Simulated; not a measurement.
**TiP: one candidate of a structure search**

Aim: relax a trial structure of TiP and see where it ends.

Computed with an electronic-structure code (DFT PBE, scalar-relativistic, plane waves, PAW, unless a step's input says otherwise).

## Step 1: The structure to begin with

The structure is hexagonal, space group P6/mmm (No. 191). Conventional cell: a = 2.704 Å, b = 2.704 Å, c = 5.651 Å, α = 90.00°, β = 90.00°, γ = 120.00°. Around Ti (site symmetry 6/mmm) lie 6 Ti at 2.70 Å and 2 P at 2.83 Å. Around P (site symmetry 6/mmm) lie 6 P at 2.70 Å and 2 Ti at 2.83 Å.

Coordinates:

```cif
data_structure
_symmetry_space_group_name_H-M 'P6/mmm'
_symmetry_Int_Tables_number 191
_cell_length_a 2.7036
_cell_length_b 2.7036
_cell_length_c 5.6505
_cell_angle_alpha 90.000
_cell_angle_beta 90.000
_cell_angle_gamma 120.000
_cell_volume 35.77
loop_
_atom_site_label
_atom_site_type_symbol
_atom_site_symmetry_multiplicity
_atom_site_Wyckoff_symbol
_atom_site_fract_x
_atom_site_fract_y
_atom_site_fract_z
_atom_site_occupancy
Ti1 Ti 1 a 0.00000 0.00000 0.00000 1
P1 P 1 b 0.00000 0.00000 0.50000 1
```

The cell is invented: random cell by space group and Wyckoff sites (P6/mmm, No. 191). Lengths come from tabulated atomic sizes and are only a guess.

## Step 2: A first look at the guess

input.yaml

```yaml
crystal:
  lattice:
    - [2.7035632, 0.0, 0.0]
    - [-1.3517816, 2.34135442, 0.0]
    - [0.0, 0.0, 5.65050752]
  atoms:
    - { symbol: Ti, position: [0.0, 0.0, 0.0] }
    - { symbol: P, position: [0.0, 0.0, 0.5] }
basis:
  ecutwfc: 420
kpoints:
  mp_grid: { grid: [6, 6, 4] }
hamiltonian:
  xc: pbe
scf:
  occupations: { method: gaussian, width: 0.1 }
  lower_state_search: "off"
output:
  forces: true
  stress: true
  eigenvalues: true
```

The run is started by

```
$ dft run input.yaml --threads 1 --pin off --max-ram 2560MiB --backend cpu --events-out ev --progress --plain --runs-dir out
```

Log (excerpt; [...] marks lines left out):

```text
Warning: RAYON_NUM_THREADS=1 ignored (pool sized by the plan → 1); use --threads N
[...]
Pseudopotentials: kind: paw
Pseudopotential: Ti, paw, valence charge 12, recommended cutoff 420 eV (normal), Ti.paw
Pseudopotential: P, paw, valence charge 5, recommended cutoff 420 eV (normal), P.paw
Functional definition: PBE
[...]
Crystal: 2 atoms, lattice volume = 35.768 Å³
Basis set: ecut = 420 eV, 709 PW (Γ), exchange–correlation on 40×40×80 points (8 copies of the dense FFT grid, shifted against one another)
Bands: 13, of which v1, the nominal top of the filled ones, is band 9 counted from 1 (8 counted from 0)
Symmetry: 24 space group operations
Space group: P6/mmm (ITA 191), of the structure as read, at distance tolerance 3.3e-5 Å
[...]
SCF converged after 7 iterations
Free energy (F): -3254.022044 eV
[...]
E sigma→0 (E₀):  -3254.007467 eV
Entropy (-TS):   -0.029155 eV (-14.578 meV/atom)
Fermi energy:    10.555291 eV
[...]
--- Forces (eV/Å), atoms counted from 1 ---
  atom   1  Ti     0.00000000    -0.00000000     0.00000000
  atom   2  P      0.00000000    -0.00000000     0.00000000
[...]
--- Stress (GPa, compression-positive) ---
        6.985797      -0.000000       0.000000
       -0.000000       6.985797       0.000000
        0.000000       0.000000     -25.821701
  P = ⅓ Tr σ = -3.9500 GPa (-39.500 kbar)
--- Band table (eV; the first three rows and the last of 21) ---
  k-point 0: bands = ["-46.1284", "-22.4897", "-21.8155", "-21.8155", "-3.0663", "5.5438", "6.6830", "10.8705", "11.6566", "11.6566", "13.6321", "13.6321", "17.4017"]
[...]
```

Wall time 0.73 s (1 thread of Arm Neoverse V2, shared host); peak memory 0.27 GiB.

From the probe: pressure -4.0 GPa, largest force 0.00 eV/Å, gap on this mesh none (metal). A cheap, loose relaxation comes first.

## Step 3: Coarse relaxation

Changes to input.yaml since step 2:

```diff
@@ -21 +21,6 @@
   eigenvalues: true
+relax:
+  adjacent_minimum: "off"
+  f_tol: 0.04
+  max_steps: 70
+  cell: { stress_tol: 0.4 }
```

The run is started by

```
$ dft run input.yaml --threads 1 --pin off --max-ram 2560MiB --backend cpu --events-out ev --progress --plain --runs-dir out
```

Log:

```text
Warning: RAYON_NUM_THREADS=1 ignored (pool sized by the plan → 1); use --threads N
Engine: dft, aarch64-unknown-linux-gnu
Pseudopotentials: kind: paw
Pseudopotential: Ti, paw, valence charge 12, recommended cutoff 420 eV (normal), Ti.paw
Pseudopotential: P, paw, valence charge 5, recommended cutoff 420 eV (normal), P.paw
Functional definition: PBE
  parameter kappa = 0.804
  parameter beta = 0.06672455060314922
  exchange = pbe_x(kappa = kappa, mu = beta*pi^2/3)
  correlation = pbe_c(beta = beta)
Crystal: 2 atoms, lattice volume = 35.768 Å³
Basis set: ecut = 420 eV, 709 PW (Γ), exchange–correlation on 40×40×80 points (8 copies of the dense FFT grid, shifted against one another)
Bands: 13, of which v1, the nominal top of the filled ones, is band 9 counted from 1 (8 counted from 0)
Symmetry: 24 space group operations
Space group: P6/mmm (ITA 191), of the structure as read, at distance tolerance 3.3e-5 Å
k-points: 21 of 144
Non-local potential: Ti, projectors of the file, l = 0: 3, l = 1: 2, l = 2: 3, l = 3: 1
Non-local potential: P, projectors of the file, l = 0: 2, l = 1: 2, l = 2: 2
PAW form: soft (Blöchl's): semilocal exchange-correlation on the pseudo side does not see the compensation charge
PAW one-centre angular grid: Ti, 590 points (default); XC on 64 Gauss nodes
PAW one-centre angular grid: P, 110 points (default); XC on 64 Gauss nodes
Initial density: superposition of atomic densities (neutral atoms: chi_scale 0, normalization atom), corrected by the library's trained network
Initial wavefunctions: pseudopotential atomic-orbital guess
Functional: x = pbe(κ = 0.804, μ = 0.2195149727645171), c = pbe(β = 0.06672455060314922)
SCF iter   1: F=—  HF=-3254.028704 eV  |F-HF|=—  |Δ(HF+E_count)|=         —  Δρ=1.14e-2  dr2=1.34e-1  ethr=1.77e-3  ⟨swp⟩=5.8  Hψ=1587  notcnv=0
preconditioner: auto → none  [metal: Δε(μ)=0.033 eV  Ē_g=5.901 eV  σ=0.100 eV  W_gap=0.18  n_scr=4 (ndim 8)  ℏωp=18.6 eV  f_vac=0.000  D(μ)=5.54/eV (n_scr^D=92)  sad-step TF]
SCF iter   2: F=—  HF=-3254.025815 eV  |F-HF|=—  |Δ(HF+E_count)|=   2.89e-3  Δρ=8.36e-3  dr2=7.70e-2  ethr=7.86e-4  ⟨swp⟩=1.4  Hψ=452  notcnv=0
SCF iter   3: F=—  HF=-3254.022281 eV  |F-HF|=—  |Δ(HF+E_count)|=   3.53e-3  Δρ=2.32e-3  dr2=6.76e-3  ethr=4.53e-4  ⟨swp⟩=1.9  Hψ=306  notcnv=0
SCF iter   4: F=—  HF=-3254.022115 eV  |F-HF|=—  |Δ(HF+E_count)|=   1.67e-4  Δρ=7.45e-4  dr2=6.52e-4  ethr=3.98e-5  ⟨swp⟩=1.0  Hψ=266  notcnv=0
SCF iter   5: F=—  HF=-3254.022087 eV  |F-HF|=—  |Δ(HF+E_count)|=   2.82e-5  Δρ=1.81e-4  dr2=1.65e-5  ethr=3.84e-6  ⟨swp⟩=1.4  Hψ=296  notcnv=0
SCF iter   6: F=—  HF=-3254.022044 eV  |F-HF|=—  |Δ(HF+E_count)|=   4.22e-5  Δρ=4.07e-5  dr2=3.86e-7  ethr=9.72e-8  ⟨swp⟩=2.0  Hψ=312  notcnv=0  defer=1
SCF iter   7: F=-3254.022044 eV  HF=-3254.022044 eV  |F-HF|=1.96e-8  |Δ(HF+E_count)|=   3.90e-8  Δρ=6.50e-6  dr2=2.93e-8  ethr=5.88e-10  ⟨swp⟩=6.9  Hψ=1285  notcnv=0
SCF 1 converged in 7 iterations: F = -3254.022044 eV  dr2 = 2.93e-8
relax step   1: F+E_penalty+E_count = -3254.02204447 eV  Δ(F+E_penalty+E_count) = +0.000e0 eV  max|allowed force component| = 4.109e-33 eV/Å  Δτ_max = 0.0000 Å  P = -3.950 GPa  Ω = 35.768 Å³  (7 SCF iters, dr2 threshold 1.00e-7 eV, accepted)
Crystal: 2 atoms, lattice volume = 34.746 Å³
Basis set: ecut = 420 eV, 671 PW (Γ), exchange–correlation on 40×40×80 points (8 copies of the dense FFT grid, shifted against one another)
Initial density: handed on by an earlier stage of this run
Initial wavefunctions: those handed on with the density
iter 1 solved again at ethr=9.46e-5 eV; its pass at ethr=3.10e-3 eV (dr2=1.61e-2 eV) is discarded
SCF iter   1: F=—  HF=-3254.355195 eV  |F-HF|=—  |Δ(HF+E_count)|=         —  Δρ=7.07e-3  dr2=1.67e-2  ethr=9.46e-5  ⟨swp⟩=1.2  Hψ=1872  notcnv=0
preconditioner: auto → none  [insulator: Δε(μ)=0.146 eV  Ē_g=5.986 eV  σ=0.100 eV  W_gap=0.65  n_scr=4 (ndim 8)  ℏωp=18.9 eV  f_vac=0.000  D(μ)=3.36/eV (n_scr^D=36)  ε∞_Penn≈11.0]
SCF iter   2: F=—  HF=-3254.350750 eV  |F-HF|=—  |Δ(HF+E_count)|=   4.44e-3  Δρ=3.04e-3  dr2=3.65e-3  ethr=9.46e-5  ⟨swp⟩=1.5  Hψ=305  notcnv=0
SCF iter   3: F=—  HF=-3254.350366 eV  |F-HF|=—  |Δ(HF+E_count)|=   3.84e-4  Δρ=7.00e-4  dr2=1.14e-4  ethr=2.15e-5  ⟨swp⟩=1.0  Hψ=274  notcnv=0
SCF iter   4: F=—  HF=-3254.350359 eV  |F-HF|=—  |Δ(HF+E_count)|=   7.36e-6  Δρ=1.60e-4  dr2=1.40e-5  ethr=6.71e-7  ⟨swp⟩=2.9  Hψ=447  notcnv=0
SCF iter   5: F=—  HF=-3254.350357 eV  |F-HF|=—  |Δ(HF+E_count)|=   1.17e-6  Δρ=3.60e-5  dr2=2.12e-7  ethr=8.23e-8  ⟨swp⟩=2.2  Hψ=351  notcnv=0
SCF iter   6: F=-3254.350358 eV  HF=-3254.350358 eV  |F-HF|=1.84e-9  |Δ(HF+E_count)|=   1.38e-7  Δρ=3.49e-6  dr2=4.90e-9  ethr=1.18e-9  ⟨swp⟩=5.9  Hψ=1272  notcnv=0
SCF 2 converged in 6 iterations: F = -3254.350358 eV  dr2 = 4.90e-9
relax step   2: F+E_penalty+E_count = -3254.35035759 eV  Δ(F+E_penalty+E_count) = -3.283e-1 eV  max|allowed force component| = 6.163e-33 eV/Å  Δτ_max = 0.0000 Å  P = -2.822 GPa  Ω = 34.746 Å³  energy of the carried Pulay correction = +1.283e-4 eV  (6 SCF iters, dr2 threshold 2.00e-7 eV, accepted)
Crystal: 2 atoms, lattice volume = 33.940 Å³
Basis set: ecut = 420 eV, 665 PW (Γ), exchange–correlation on 40×40×80 points (8 copies of the dense FFT grid, shifted against one another)
iter 1 solved again at ethr=1.80e-4 eV; its pass at ethr=3.10e-3 eV (dr2=3.07e-2 eV) is discarded
SCF iter   1: F=—  HF=-3254.652028 eV  |F-HF|=—  |Δ(HF+E_count)|=         —  Δρ=9.50e-3  dr2=3.18e-2  ethr=1.80e-4  ⟨swp⟩=1.2  Hψ=1919  notcnv=0
preconditioner: auto → none  [metal: Δε(μ)=0.039 eV  Ē_g=6.109 eV  σ=0.100 eV  W_gap=0.22  n_scr=2 (ndim 8)  ℏωp=19.1 eV  f_vac=0.000  D(μ)=3.22/eV (n_scr^D=36)]
SCF iter   2: F=—  HF=-3254.641447 eV  |F-HF|=—  |Δ(HF+E_count)|=   1.06e-2  Δρ=2.56e-3  dr2=1.32e-3  ethr=1.80e-4  ⟨swp⟩=1.9  Hψ=337  notcnv=0
SCF iter   3: F=—  HF=-3254.641249 eV  |F-HF|=—  |Δ(HF+E_count)|=   1.98e-4  Δρ=8.70e-4  dr2=8.65e-5  ethr=7.76e-6  ⟨swp⟩=2.1  Hψ=332  notcnv=0
SCF iter   4: F=—  HF=-3254.641281 eV  |F-HF|=—  |Δ(HF+E_count)|=   3.24e-5  Δρ=2.04e-4  dr2=6.70e-6  ethr=5.09e-7  ⟨swp⟩=2.3  Hψ=369  notcnv=0
SCF iter   5: F=—  HF=-3254.641281 eV  |F-HF|=—  |Δ(HF+E_count)|=   1.22e-7  Δρ=3.39e-5  dr2=2.69e-7  ethr=3.94e-8  ⟨swp⟩=2.0  Hψ=424  notcnv=0
SCF iter   6: F=-3254.641281 eV  HF=-3254.641281 eV  |F-HF|=2.25e-9  |Δ(HF+E_count)|=   3.03e-8  Δρ=5.28e-6  dr2=3.94e-9  ethr=1.18e-9  ⟨swp⟩=6.2  Hψ=1346  notcnv=0
SCF 3 converged in 6 iterations: F = -3254.641281 eV  dr2 = 3.94e-9
relax step   3: F+E_penalty+E_count = -3254.64128126 eV  Δ(F+E_penalty+E_count) = -2.909e-1 eV  max|allowed force component| = 2.876e-32 eV/Å  Δτ_max = 0.0000 Å  P = -1.046 GPa  Ω = 33.940 Å³  energy of the carried Pulay correction = +2.347e-4 eV  (6 SCF iters, dr2 threshold 2.00e-7 eV, accepted)
Crystal: 2 atoms, lattice volume = 33.328 Å³
iter 1 solved again at ethr=3.74e-4 eV; its pass at ethr=3.10e-3 eV (dr2=6.35e-2 eV) is discarded
SCF iter   1: F=—  HF=-3254.777981 eV  |F-HF|=—  |Δ(HF+E_count)|=         —  Δρ=1.38e-2  dr2=6.56e-2  ethr=3.74e-4  ⟨swp⟩=1.0  Hψ=1920  notcnv=0
preconditioner: auto → none  [metal: Δε(μ)=0.092 eV  Ē_g=6.281 eV  σ=0.100 eV  W_gap=0.46  n_scr=2 (ndim 8)  ℏωp=19.3 eV  f_vac=0.000  D(μ)=2.42/eV (n_scr^D=22)]
SCF iter   2: F=—  HF=-3254.755933 eV  |F-HF|=—  |Δ(HF+E_count)|=   2.20e-2  Δρ=2.83e-3  dr2=2.95e-3  ethr=3.74e-4  ⟨swp⟩=2.4  Hψ=390  notcnv=0
SCF iter   3: F=—  HF=-3254.755498 eV  |F-HF|=—  |Δ(HF+E_count)|=   4.35e-4  Δρ=1.04e-3  dr2=1.80e-4  ethr=1.73e-5  ⟨swp⟩=2.1  Hψ=335  notcnv=0
SCF iter   4: F=—  HF=-3254.755513 eV  |F-HF|=—  |Δ(HF+E_count)|=   1.56e-5  Δρ=2.89e-4  dr2=1.41e-5  ethr=1.06e-6  ⟨swp⟩=2.1  Hψ=342  notcnv=0
iter 5 did not close the SCF: its close was put off for the readings that it lacked (scf_convergence_deferred on its scf_iter line)
SCF iter   5: F=-3254.755517 eV  HF=-3254.755517 eV  |F-HF|=1.37e-7  |Δ(HF+E_count)|=   3.66e-6  Δρ=4.26e-5  dr2=1.81e-7  ethr=8.30e-8  ⟨swp⟩=2.2  Hψ=372  notcnv=0
SCF iter   6: F=-3254.755517 eV  HF=-3254.755517 eV  |F-HF|=6.06e-10  |Δ(HF+E_count)|=   1.59e-7  Δρ=2.53e-6  dr2=8.39e-10  ethr=1.06e-9  ⟨swp⟩=4.2  Hψ=1460  notcnv=0
the search or the solves at the SCF's close seem to have found levels that the self-consistency loop had missed (the run counts 2). By its estimate they hold under 1e-12 electrons; where the run keeps them, the occupations were computed again with them
SCF 4 converged in 6 iterations: F = -3254.755517 eV  dr2 = 8.39e-10
relax step   4: F+E_penalty+E_count = -3254.75551709 eV  Δ(F+E_penalty+E_count) = -1.142e-1 eV  max|allowed force component| = 9.501e-33 eV/Å  Δτ_max = 0.0000 Å  P = +2.595 GPa  Ω = 33.328 Å³  energy of the carried Pulay correction = +3.206e-4 eV  (6 SCF iters, dr2 threshold 2.00e-7 eV, accepted)
Crystal: 2 atoms, lattice volume = 34.635 Å³
Basis set: ecut = 420 eV, 701 PW (Γ), exchange–correlation on 40×40×80 points (8 copies of the dense FFT grid, shifted against one another)
iter 1 solved again at ethr=4.43e-4 eV; its pass at ethr=3.10e-3 eV (dr2=7.53e-2 eV) is discarded
SCF iter   1: F=—  HF=-3254.770828 eV  |F-HF|=—  |Δ(HF+E_count)|=         —  Δρ=7.66e-3  dr2=7.22e-2  ethr=4.43e-4  ⟨swp⟩=1.0  Hψ=1867  notcnv=0
preconditioner: auto → none  [metal: Δε(μ)=0.087 eV  Ē_g=6.133 eV  σ=0.100 eV  W_gap=0.46  n_scr=2 (ndim 8)  ℏωp=18.9 eV  f_vac=0.000  D(μ)=2.71/eV (n_scr^D=34)]
SCF iter   2: F=—  HF=-3254.762490 eV  |F-HF|=—  |Δ(HF+E_count)|=   8.34e-3  Δρ=3.07e-3  dr2=6.98e-3  ethr=4.25e-4  ⟨swp⟩=1.2  Hψ=277  notcnv=0
SCF iter   3: F=—  HF=-3254.761636 eV  |F-HF|=—  |Δ(HF+E_count)|=   8.54e-4  Δρ=3.87e-4  dr2=1.20e-4  ethr=4.10e-5  ⟨swp⟩=1.7  Hψ=294  notcnv=0
SCF iter   4: F=—  HF=-3254.761652 eV  |F-HF|=—  |Δ(HF+E_count)|=   1.57e-5  Δρ=1.28e-4  dr2=2.98e-6  ethr=7.04e-7  ⟨swp⟩=2.0  Hψ=317  notcnv=0
SCF iter   5: F=—  HF=-3254.761655 eV  |F-HF|=—  |Δ(HF+E_count)|=   3.45e-6  Δρ=4.14e-5  dr2=1.15e-6  ethr=1.76e-8  ⟨swp⟩=2.1  Hψ=375  notcnv=0
SCF iter   6: F=-3254.761655 eV  HF=-3254.761655 eV  |F-HF|=5.61e-9  |Δ(HF+E_count)|=   5.67e-8  Δρ=4.53e-6  dr2=9.65e-9  ethr=1.18e-9  ⟨swp⟩=4.8  Hψ=1350  notcnv=0
SCF 5 converged in 6 iterations: F = -3254.761655 eV  dr2 = 9.65e-9
relax step   5: F+E_penalty+E_count = -3254.76165507 eV  Δ(F+E_penalty+E_count) = -6.138e-3 eV  max|allowed force component| = 5.262e-30 eV/Å  Δτ_max = 0.0000 Å  P = -0.965 GPa  Ω = 34.635 Å³  energy of the carried Pulay correction = +1.670e-4 eV  (6 SCF iters, dr2 threshold 2.00e-7 eV, accepted)
Crystal: 2 atoms, lattice volume = 34.268 Å³
iter 1 solved again at ethr=3.50e-5 eV; its pass at ethr=3.10e-3 eV (dr2=5.95e-3 eV) is discarded
SCF iter   1: F=—  HF=-3254.763540 eV  |F-HF|=—  |Δ(HF+E_count)|=         —  Δρ=2.24e-3  dr2=5.88e-3  ethr=3.50e-5  ⟨swp⟩=1.3  Hψ=1639  notcnv=0
preconditioner: auto → none  [metal: Δε(μ)=0.135 eV  Ē_g=6.085 eV  σ=0.100 eV  W_gap=0.49  n_scr=2 (ndim 8)  ℏωp=19.0 eV  f_vac=0.000  D(μ)=2.55/eV (n_scr^D=34)]
SCF iter   2: F=—  HF=-3254.762955 eV  |F-HF|=—  |Δ(HF+E_count)|=   5.84e-4  Δρ=1.06e-3  dr2=9.31e-4  ethr=3.46e-5  ⟨swp⟩=1.0  Hψ=273  notcnv=0
SCF iter   3: F=—  HF=-3254.762849 eV  |F-HF|=—  |Δ(HF+E_count)|=   1.07e-4  Δρ=1.60e-4  dr2=2.53e-5  ethr=5.48e-6  ⟨swp⟩=1.2  Hψ=284  notcnv=0
SCF iter   4: F=—  HF=-3254.762850 eV  |F-HF|=—  |Δ(HF+E_count)|=   1.49e-6  Δρ=3.56e-5  dr2=2.34e-7  ethr=1.49e-7  ⟨swp⟩=1.5  Hψ=288  notcnv=0
iter 5 did not close the SCF: its close was put off for the readings that it lacked (scf_convergence_deferred on its scf_iter line)
SCF iter   5: F=-3254.762850 eV  HF=-3254.762850 eV  |F-HF|=1.47e-8  |Δ(HF+E_count)|=   2.57e-7  Δρ=8.30e-6  dr2=9.26e-9  ethr=1.38e-9  ⟨swp⟩=2.3  Hψ=407  notcnv=0
SCF iter   6: F=-3254.762850 eV  HF=-3254.762850 eV  |F-HF|=1.70e-10  |Δ(HF+E_count)|=   1.68e-8  Δρ=9.59e-7  dr2=2.89e-10  ethr=5.45e-11  ⟨swp⟩=2.9  Hψ=1192  notcnv=0
SCF 6 converged in 6 iterations: F = -3254.762850 eV  dr2 = 2.89e-10
relax step   6: F+E_penalty+E_count = -3254.76285042 eV  Δ(F+E_penalty+E_count) = -1.195e-3 eV  max|allowed force component| = 2.260e-32 eV/Å  Δτ_max = 0.0000 Å  P = +0.004 GPa  Ω = 34.268 Å³  energy of the carried Pulay correction = +2.097e-4 eV  (6 SCF iters, dr2 threshold 2.00e-7 eV, accepted)
Basis set: ecut = 420 eV, 665 PW (Γ), exchange–correlation on 40×40×72 points (8 copies of the dense FFT grid, shifted against one another)
Initial wavefunctions: pseudopotential atomic-orbital guess (no wavefunctions were taken with the density)
iter 1 solved again at ethr=6.99e-8 eV; its pass at ethr=3.10e-3 eV (dr2=1.19e-5 eV) is discarded
SCF iter   1: F=—  HF=-3254.763001 eV  |F-HF|=—  |Δ(HF+E_count)|=         —  Δρ=3.12e-4  dr2=1.46e-6  ethr=6.99e-8  ⟨swp⟩=3.1  Hψ=2370  notcnv=0
preconditioner: auto → none  [metal: Δε(μ)=0.044 eV  Ē_g=6.118 eV  σ=0.100 eV  W_gap=0.24  n_scr=2 (ndim 8)  ℏωp=19.0 eV  f_vac=0.000  D(μ)=2.59/eV (n_scr^D=34)]
SCF iter   2: F=—  HF=-3254.763037 eV  |F-HF|=—  |Δ(HF+E_count)|=   3.60e-5  Δρ=1.55e-4  dr2=3.64e-7  ethr=8.60e-9  ⟨swp⟩=2.2  Hψ=452  notcnv=0
SCF iter   3: F=—  HF=-3254.763055 eV  |F-HF|=—  |Δ(HF+E_count)|=   1.85e-5  Δρ=1.07e-5  dr2=1.07e-8  ethr=2.14e-9  ⟨swp⟩=2.1  Hψ=386  notcnv=0
iter 4 did not close the SCF: its close was put off for the readings that it lacked (scf_convergence_deferred on its scf_iter line)
SCF iter   4: F=-3254.763055 eV  HF=-3254.763055 eV  |F-HF|=1.05e-9  |Δ(HF+E_count)|=   5.68e-8  Δρ=2.26e-6  dr2=1.23e-9  ethr=6.30e-11  ⟨swp⟩=2.2  Hψ=429  notcnv=0
iter 5 did not close the SCF: its close was put off for the readings that it lacked (scf_convergence_deferred on its scf_iter line)
SCF iter   5: F=-3254.763055 eV  HF=-3254.763055 eV  |F-HF|=1.00e-11  |Δ(HF+E_count)|=   1.81e-9  Δρ=6.70e-7  dr2=1.05e-10  ethr=7.23e-12  ⟨swp⟩=2.1  Hψ=352  notcnv=0
SCF iter   6: F=-3254.763055 eV  HF=-3254.763055 eV  |F-HF|=1.82e-12  |Δ(HF+E_count)|=  5.64e-11  Δρ=7.12e-8  dr2=2.19e-12  ethr=1.00e-12  ⟨swp⟩=3.0  Hψ=1141  notcnv=0
SCF 7 converged in 6 iterations: F = -3254.763055 eV  dr2 = 2.19e-12
relax step   7: F+E_penalty+E_count = -3254.76305547 eV  Δ(F+E_penalty+E_count) = -2.050e-4 eV  max|allowed force component| = 1.130e-32 eV/Å  Δτ_max = 0.0000 Å  P = +0.051 GPa  Ω = 34.268 Å³  stress off target by 6.55e-2 GPa  SCF on the basis re-selected at this cell (its energy is not comparable with the rows above)  (6 SCF iters)
basis re-selected at this cell: Δ(F+E_penalty+E_count) = -2.050e-4 eV, ΔP = +0.047 GPa vs the last step (what re-selecting the basis moved, of the pressure what is left beyond the Pulay correction that the steps carried, after the strain that the cell walked since its last selection, with what the two solves' SCF thresholds leave and, on support functions, any second-order correction that the steps lacked; it is no measure of the basis error at this ecutwfc). The dense FFT grid was sized anew with the basis: this SCF ran on 20×20×36 points, the steps before it on 20×20×40, so part of this shift can come from that change (see relax.cell in the input reference). This SCF's stress stands 6.55e-2 GPa from its target on what of the cell is left free (relax.cell.stress_tol is 4.00e-1 GPa) and its largest allowed force component is 1.13e-32 eV/Å (relax.f_tol is 4.00e-2 eV/Å): within both
SCF converged after 6 iterations
Free energy (F): -3254.763055 eV
Harris-Foulkes:  -3254.763055 eV  (|F-HF|=1.82e-12)
Internal energy: -3254.750091 eV  (E = F + TS)
E sigma→0 (E₀):  -3254.756573 eV
Entropy (-TS):   -0.012965 eV (-6.482 meV/atom)
Fermi energy:    11.003050 eV
--- Per-component energies (eV) ---
  E_band       = -158.876123
  E_kinetic    = 342.500163
  E_local      = -1100.968940  (includes V_loc(G=0)·N_el)
  E_nonlocal   = 42.970504
  E_hartree    = 459.033104
  E_xc         = -158.373803
  E_vxc        = -182.029449  (∫ρ·V_xc dr)
  E_paw        = -1617.522230  (= ΣΔE_a)
  E_vpaw       = -179.414715  (= ΣTr[D̂ρ^β])
  E_aug_tail   = 0.000129  (compensation charges beyond the density's cutoff)
  E_ewald      = -1222.389018
  E_smearing   = -0.012965  (= −TS)
  E_closure    = -0.000000  (closes the sum)
  Σ components = -3254.763055   (vs F -3254.763055, Δ=0.00e0)
--- Forces (eV/Å), atoms counted from 1 ---
  atom   1  Ti    -0.00000000    -0.00000000     0.00000000
  atom   2  P     -0.00000000    -0.00000000     0.00000000
  max |Σ_I F_I| component: 3.49e-32 eV/Å
--- Stress (GPa, compression-positive) ---
        0.065506      -0.000000      -0.000000
       -0.000000       0.065506       0.000000
       -0.000000       0.000000       0.020580
  P = ⅓ Tr σ = 0.0505 GPa (0.505 kbar)
--- Band table (eV; the first three rows and the last of 21) ---
  k-point 0: bands = ["-45.5776", "-21.9068", "-21.5135", "-21.5135", "-2.1071", "6.7727", "7.9656", "12.1501", "12.1501", "12.7477", "13.6550", "13.6550", "16.2080"]
  k-point 1: bands = ["-45.5776", "-21.9099", "-21.5134", "-21.5134", "-1.9268", "5.4850", "8.6050", "12.1575", "12.1575", "13.4577", "13.4577", "14.1929", "16.6099"]
  k-point 2: bands = ["-45.5775", "-21.9129", "-21.5134", "-21.5134", "-1.7253", "4.6543", "8.8297", "12.1649", "12.1649", "13.2960", "13.2960", "16.3828", "16.9966"]
  k-point 20: bands = ["-45.4617", "-21.9379", "-21.9379", "-21.8011", "3.2798", "6.9269", "6.9269", "8.5387", "10.8764", "10.8764", "12.8513", "12.8513", "16.1411"]
--- Relaxed structure (6 steps of the walk, 6 accepted, 1 SCFs on fresh bases) ---
  F+E_penalty+E_count = -3254.76305547 eV   max|allowed force component| = 1.130e-32 eV/Å   (the final SCF, on the basis selected at the relaxed cell)
  cell:  # Å, volume = 34.2679 Å³
    - [2.851011517753084, 0.0, 0.0]
    - [-1.425505758876542, 2.4690484008561997, -3.636091534090134e-18]
    - [0.0, -8.775161255664485e-18, 4.868099494751464]
  atoms:
    - { symbol: Ti, position: [-1.1580446024182307e-35, -1.0175030321845475e-35, -1.1591269220898192e-69] }
    - { symbol: P, position: [0.0, 0.0, 0.5] }
```

Wall time 5.2 s (1 thread of Arm Neoverse V2, shared host); peak memory 0.29 GiB.

Relaxation path:

| step | E - E(step 1) (eV/cell) | largest force component (eV/Å) | pressure (GPa) | volume (Å³) |
| --- | --- | --- | --- | --- |
| 1 | 0.0000 | 0.0000 | -3.95 | 35.77 |
| 2 | -0.3283 | 0.0000 | -2.82 | 34.75 |
| 3 | -0.6192 | 0.0000 | -1.05 | 33.94 |
| 4 | -0.7335 | 0.0000 | 2.60 | 33.33 |
| 5 | -0.7396 | 0.0000 | -0.97 | 34.64 |
| 6 | -0.7408 | 0.0000 | 0.00 | 34.27 |
| 7 | -0.7410 | 0.0000 | 0.05 | 34.27 |

Step 1 is the start. Step 7 repeats the geometry before it on a plane-wave basis chosen anew for that cell, so its energy need not be comparable with the rows above.

|  | before | after | change |
| --- | --- | --- | --- |
| a (Å) | 2.704 | 2.851 | +5.5 % |
| b (Å) | 2.704 | 2.851 | +5.5 % |
| c (Å) | 5.651 | 4.868 | -13.8 % |
| volume (Å³/atom) | 17.88 | 17.13 | -4.2 % |
| shortest distance (Å) | 2.704 | 2.434 | -10.0 % |
| space group (0.01 Å) | P6/mmm | P6/mmm | same |

Forces and stress were held to the start's 24 operations: a distortion of lower symmetry was not tested.

[end of part 1 of 2]
